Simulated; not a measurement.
# Pb2O: one candidate structure, part 2 of 2

Aim: relax Pb2O from this start, cubic Laves (C15) type (Fd-3m, No. 227), and see where it ends.

DFT PBE, scalar-relativistic, plane waves, PAW.

**4. Relaxation repeated from the new cell (candidate A)**

input.yaml

```yaml
crystal:
  lattice:
    - [0.0, 4.379494974, 4.379494974]
    - [4.379494974, 0.0, 4.379494974]
    - [4.379494974, 4.379494974, 0.0]
  atoms:
    - { symbol: Pb, position: [0.625, 0.625, 0.625] }
    - { symbol: Pb, position: [0.125, 0.625, 0.625] }
    - { symbol: Pb, position: [0.625, 0.625, 0.125] }
    - { symbol: Pb, position: [0.625, 0.125, 0.625] }
    - { symbol: O, position: [0.0, 0.0, 0.0] }
    - { symbol: O, position: [0.25, 0.25, 0.25] }
basis:
  ecutwfc: 420
kpoints:
  mp_grid: { grid: [8, 8, 8] }
hamiltonian:
  xc: pbe
scf:
  occupations: { method: gaussian, width: 0.1 }
output:
  forces: true
  stress: true
  eigenvalues: true
relax:
  adjacent_minimum: "off"
  f_tol: 0.01
  max_steps: 80
  cell: { stress_tol: 0.05 }
```

Run with:

```
dft run input.yaml --threads 1 --pin off --max-ram 2560MiB --backend cpu --events-out ev --progress --plain --runs-dir out
```

Output (excerpt; [...] marks lines left out):

```text
Warning: RAYON_NUM_THREADS=1 ignored (pool sized by the plan → 1); use --threads N
[...]
Pseudopotentials: kind: paw
Pseudopotential: Pb, paw, valence charge 14, recommended cutoff 420 eV (normal), Pb.paw
Pseudopotential: O, paw, valence charge 6, recommended cutoff 420 eV (normal), O.paw
Functional definition: PBE
[...]
Crystal: 6 atoms, lattice volume = 167.997 Å³
Basis set: ecut = 420 eV, 3287 PW (Γ), exchange–correlation on 90×90×90 points (8 copies of the dense FFT grid, shifted against one another)
Bands: 41, of which v1, the nominal top of the filled ones, is band 34 counted from 1 (33 counted from 0)
Symmetry: 48 space group operations
Space group: Fd-3m (ITA 227), of the structure as read, at distance tolerance 5.5e-5 Å
k-points: 29 of 512
[...]
SCF iter   1: F=—  HF=-48750.688555 eV  |F-HF|=—  |Δ(HF+E_count)|=         —  Δρ=1.35e-3  dr2=8.89e-3  ethr=1.77e-3  ⟨swp⟩=7.9  Hψ=5297  notcnv=0
[...]
        0.011997       0.000000      -0.000000
        0.000000       0.011997      -0.000000
        0.000000      -0.000000       0.011997
  P = ⅓ Tr σ = 0.0120 GPa (0.120 kbar)
--- Band table (eV; the first three rows and the last of 29) ---
[...]
--- Relaxed structure (1 steps of the walk, 1 accepted, 1 SCFs on fresh bases) ---
  F+E_penalty+E_count = -48750.69206871 eV   max|allowed force component| = 1.311e-17 eV/Å   (the final SCF, on the basis selected at the relaxed cell)
  cell:  # Å, volume = 167.9972 Å³
    - [0.0, 4.379494974, 4.379494974]
    - [4.379494974, 0.0, 4.379494974]
    - [4.379494974, 4.379494974, 0.0]
  atoms:
    - { symbol: Pb, position: [0.6250000000000001, 0.6250000000000001, 0.6250000000000001] }
    - { symbol: Pb, position: [0.125, 0.6250000000000001, 0.6250000000000002] }
    - { symbol: Pb, position: [0.6250000000000001, 0.6250000000000001, 0.125] }
    - { symbol: Pb, position: [0.6250000000000001, 0.125, 0.6250000000000002] }
    - { symbol: O, position: [0.0, 0.0, 0.0] }
    - { symbol: O, position: [0.25000000000000006, 0.25000000000000006, 0.25000000000000006] }
```

It took 26 s on 1 thread of Intel Xeon Platinum 8375C at 2.90GHz (Ice Lake), shared host; peak memory 0.55 GiB.

Step by step:

| step | E - E(step 1) (eV/cell) | largest force component (eV/Å) | pressure (GPa) | volume (Å³) |
| --- | --- | --- | --- | --- |
| 1 | 0.0000 | 0.0000 | 0.01 | 168.00 |
| 2 | 0.0000 | 0.0000 | 0.01 | 168.00 |

Step 1 is the start. Step 2 repeats the geometry before it on a plane-wave basis chosen anew for that cell, so its energy need not be comparable with the rows above.

Lengths and angles in the start's conventional setting:

|  | before | after | change |
| --- | --- | --- | --- |
| a (Å) | 8.759 | 8.759 | 0.0 % |
| b (Å) | 8.759 | 8.759 | 0.0 % |
| c (Å) | 8.759 | 8.759 | 0.0 % |
| volume (Å³/atom) | 28.00 | 28.00 | 0.0 % |
| shortest distance (Å) | 3.097 | 3.097 | 0.0 % |
| space group (0.01 Å) | Fd-3m | Fd-3m | same |

Forces and stress were held to the start's 48 operations: a distortion of lower symmetry was not tested.

**5. A run with other settings**

Edit input.yaml of step 4 so:

```diff
@@ -19,11 +19,7 @@
 scf:
-  occupations: { method: gaussian, width: 0.1 }
+  occupations: { method: fixed }
+  max_iter: 60
 output:
   forces: true
+  eigenvalues: true
   stress: true
-  eigenvalues: true
-relax:
-  adjacent_minimum: "off"
-  f_tol: 0.01
-  max_steps: 80
-  cell: { stress_tol: 0.05 }
```

Run with:

```
dft run input.yaml --threads 1 --pin off --max-ram 2560MiB --backend cpu --events-out ev --progress --plain --runs-dir out
```

Output (excerpt; [...] marks lines left out):

```text
Warning: RAYON_NUM_THREADS=1 ignored (pool sized by the plan → 1); use --threads N
[...]
[... 4 set-up lines as earlier in the session ...]
[...]
Crystal: 6 atoms, lattice volume = 167.997 Å³
Basis set: ecut = 420 eV, 3287 PW (Γ), exchange–correlation on 90×90×90 points (8 copies of the dense FFT grid, shifted against one another)
Bands: 41, of which v1, the nominal top of the filled ones, is band 34 counted from 1 (33 counted from 0)
[... 2 set-up lines as earlier in the session ...]
k-points: 29 of 512
[...]
SCF iter   1: F=—  HF=-48750.660588 eV  |F-HF|=—  |Δ(HF+E_count)|=         —  Δρ=1.83e-3  dr2=1.51e-2  ethr=1.77e-3  ⟨swp⟩=4.4  Hψ=4187  notcnv=0  defer=132
[...]
SCF iter   7: F=-48750.663535 eV  HF=-48750.663535 eV  |F-HF|=1.11e-8  |Δ(HF+E_count)|=   5.12e-7  Δρ=4.66e-6  dr2=3.90e-8  ethr=1.47e-10  ⟨swp⟩=11.2  Hψ=7618  notcnv=0
WARN: a fill by count may have filled part of one level: at k-index 0 the highest filled band, 6.748730 eV, and the lowest empty band, 6.748730 eV, stand 7.994e-15 eV apart, within the solve's uncertainty, 3.162e-4 eV. If they are one level, whatever splits it, however little, can move [...]
SCF converged after 7 iterations
Free energy (F): -48750.663535 eV
[...]
E sigma→0 (E₀):  -48750.663535 eV
Fermi energy:    7.041540 eV
[...]
--- Forces (eV/Å), atoms counted from 1 ---
  atom   1  Pb     0.00000000    -0.00000000     0.00000000
  atom   2  Pb     0.00000000    -0.00000000    -0.00000000
  atom   3  Pb     0.00000000    -0.00000000    -0.00000000
  atom   4  Pb     0.00000000    -0.00000000     0.00000000
  atom   5  O      0.00000000     0.00000000    -0.00000000
  atom   6  O      0.00000000    -0.00000000    -0.00000000
[...]
--- Stress (GPa, compression-positive) ---
        0.072896      -0.000000      -0.000000
       -0.000000       0.072896       0.000000
       -0.000000      -0.000000       0.072896
  P = ⅓ Tr σ = 0.0729 GPa (0.729 kbar)
--- Band table (eV; the first three rows and the last of 29) ---
[...]
```

Run time: 12 s. Hardware: 1 thread of Intel Xeon Platinum 8375C at 2.90GHz (Ice Lake), shared host; peak memory 0.52 GiB.

**6. Can this result be trusted?**

The run converged and reported no error, with warnings (band overlap at count, metallic iterate, unresolved pair at count). Its log warns: «a fill by count may have filled part of one level: at k-index 0 the highest filled band, 6.748730 eV, and the lowest empty band, 6.748730 eV, stand 7.994e-15 eV apart ...»

The suspect setting: scf.occupations.method is fixed; scf.occupations.width is missing. The risk: fixed occupations where they can't hold. The run converged, but that does not make its result sound.

The way back: set scf.occupations.method to gaussian and scf.occupations.width to 0.1.

| run | ending | energy change | pressure (GPa) | gap (eV) | force (eV/Å) | cycles | time |
| --- | --- | --- | --- | --- | --- | --- | --- |
| step 4 | converged | 0 | 0.0 | 0.00 | 0.00 | - | 26 s |
| altered | converged | +2.0 meV/atom (σ→0) | 0.1 | 0.00 | 0.00 | 7 | 12 s |

Changing the smearing moves the energy by +2.0 meV/atom (σ→0 values).

**7. Ranking**

What follows sums up all 2 parts.

Formation energies count from the elements, computed with the same settings in runs not shown here.

Rows marked E are candidates relaxed earlier by the same steps.

| candidate | start | space group at the end | atoms | volume (Å³/atom) | energy above the lowest (meV/atom) | gap on the mesh (eV) | formation energy (eV/atom) |
| --- | --- | --- | --- | --- | --- | --- | --- |
| E2 | from a rattle test | Pmmn | 6 | 25.50 | 0.0 | 0.00 | -0.520 |
| E1 | anti-tetragonal zirconia type (P4_2/nmc, No. 137) | P4_2/nmc | 6 | 25.37 | 1.8 | 0.00 | -0.518 |
| A | cubic Laves (C15) type (Fd-3m, No. 227) | Fd-3m | 6 | 28.00 | 1338.4 | 0.00 | +0.818 |

What this shows: E2 and E1 end within 1.8 meV/atom of each other, too close to rank at this accuracy. Other structures, not tried here, may lie lower. With -0.52 eV/atom the lowest lies under the elements, which doesn't yet make it stable against other compounds of them. The runs treat Pb without spin-orbit coupling.
